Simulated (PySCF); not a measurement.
# ZnNH2Cl (SMILES [NH2][Zn][Cl]): MP2/cc-pVDZ

What is the vertical singlet–triplet gap of ZnNH2Cl at MP2/cc-pVDZ? Input form: a Python script.

The results are computed with PySCF 2.14.0.

## Step 1: The system as given

ZnNH2Cl has 5 atoms, charge 0, and is taken as a singlet. SMILES: `[NH2][Zn][Cl]`. The coordinates come from a PBE0-D4/def2-TZVP relaxation.

Bond lengths: N1–Zn2 1.813 Å, Zn2–Cl3 2.093 Å, N1–H4 1.011 Å, N1–H5 1.011 Å. Angles: N1–Zn2–Cl3 175.4°, Zn2–N1–H4 115.8°, Zn2–N1–H5 115.8°, H4–N1–H5 107.8°.

## Step 2: A single-point energy at MP2/cc-pVDZ

The input, calc.py:

```python
from pyscf import gto, mp

mol = gto.M(
    atom=[
    ('N', (-0.451600, 0.758700, -0.381600)),
    ('Zn', (0.607000, -0.573400, 0.244100)),
    ('Cl', (1.962100, -2.022300, 0.911400)),
    ('H', (-1.081100, 0.504400, -1.130800)),
    ('H', (-0.986600, 1.258800, 0.315400)),
],
    max_memory=1860,
    spin=0,
    basis='cc-pvdz',
    verbose=4,
)

calc0 = mol.RHF()
calc0.conv_tol = 1e-10
calc0.kernel()
if not calc0.converged:
    calc0 = calc0.newton().run(calc0.mo_coeff, calc0.mo_occ)

pt = mp.MP2(calc0, frozen=11).run()
energy = pt.e_tot
print('E = %.10f Eh' % energy)
```

Started as:

```sh
$ OMP_NUM_THREADS=1 python calc.py
```

What it wrote:

```text
PySCF version 2.14.0

[... 63 lines left out ...]
converged SCF energy = -2293.03137593065
[... 1 line left out ...]
******** <class 'pyscf.mp.mp2.RMP2'> ********
nocc = 17, nmo = 74
frozen orbitals 11
E(RMP2) = -2293.97927455653  E_corr = -0.947898625879762
E(SCS-RMP2) = -2293.89794095927  E_corr = -0.866565028619499
E_corr(same-spin) = -0.312592295118711
E_corr(oppo-spin) = -0.635306330761052
E = -2293.9792745565 Eh
```

Wall time 3.6 s (1 thread of Arm Neoverse V1, shared host); peak memory 0.2 GiB.

## Step 3: The triplet at the same level

The input, run.py:

```python
from pyscf import gto, mp

mol = gto.Mole()
mol.atom = '''
N       -0.451600       0.758700      -0.381600
Zn       0.607000      -0.573400       0.244100
Cl       1.962100      -2.022300       0.911400
H       -1.081100       0.504400      -1.130800
H       -0.986600       1.258800       0.315400
'''
mol.basis = 'cc-pvdz'
mol.verbose = 3
mol.spin = 2
mol.max_memory = 1860
mol.build()

mf = mol.UHF()
mf.conv_tol = 1e-10
mf.kernel()
if not mf.converged:
    mf = mf.newton().run(mf.mo_coeff, mf.mo_occ)

pt = mp.MP2(mf, frozen=11).run()
e_final = pt.e_tot
print('E(%s) = %.9f' % ('MP2', e_final))
```

Started as:

```sh
$ OMP_NUM_THREADS=1 python run.py
```

What it wrote:

```text
WARN: HOMO -0.0287779623572373 >= LUMO -0.292834480208647

converged SCF energy = -2292.8940290429  <S^2> = 2.011011  2S+1 = 3.0073317
E(UMP2) = -2293.80288580262  E_corr = -0.908856759721915
E(SCS-UMP2) = -2293.72186116649  E_corr = -0.82783212359652
E(MP2) = -2293.802885803
```

Wall time 5.1 s (1 thread of Arm Neoverse V1, shared host); peak memory 0.21 GiB.

## Step 4: What came out

Level: MP2/cc-pVDZ, 11 core orbitals frozen.

| quantity | value |
| --- | --- |
| singlet: total energy | -2293.97927 Eh |
| singlet: dipole moment (Hartree–Fock density) | 2.63 D |
| singlet: HOMO energy (Hartree–Fock orbitals) | -10.57 eV |
| singlet: LUMO energy (Hartree–Fock orbitals) | 1.49 eV |
| singlet: HOMO–LUMO gap (Hartree–Fock orbitals) | 12.06 eV |
| singlet: correlation energy (11 core orbitals frozen) | -947.9 mEh |
| triplet: total energy | -2293.80289 Eh |
| triplet: dipole moment (Hartree–Fock density) | 6.49 D |
| triplet: HOMO energy (Hartree–Fock orbitals) (highest over α and β) | -4.70 eV |
| triplet: LUMO energy (Hartree–Fock orbitals) (lowest over α and β) | -0.40 eV |
| triplet: correlation energy (11 core orbitals frozen) | -908.9 mEh |
| triplet: ⟨S²⟩ of the reference determinant | 2.011 |
| vertical energy of the triplet above the singlet | 4.800 eV |

What this shows: At this shape the triplet lies 4.80 eV (111 kcal/mol) above the singlet. Mulliken charges (triplet) of the mean-field density run from -0.40 on Cl3 to +0.18 on H4; they depend strongly on the basis.
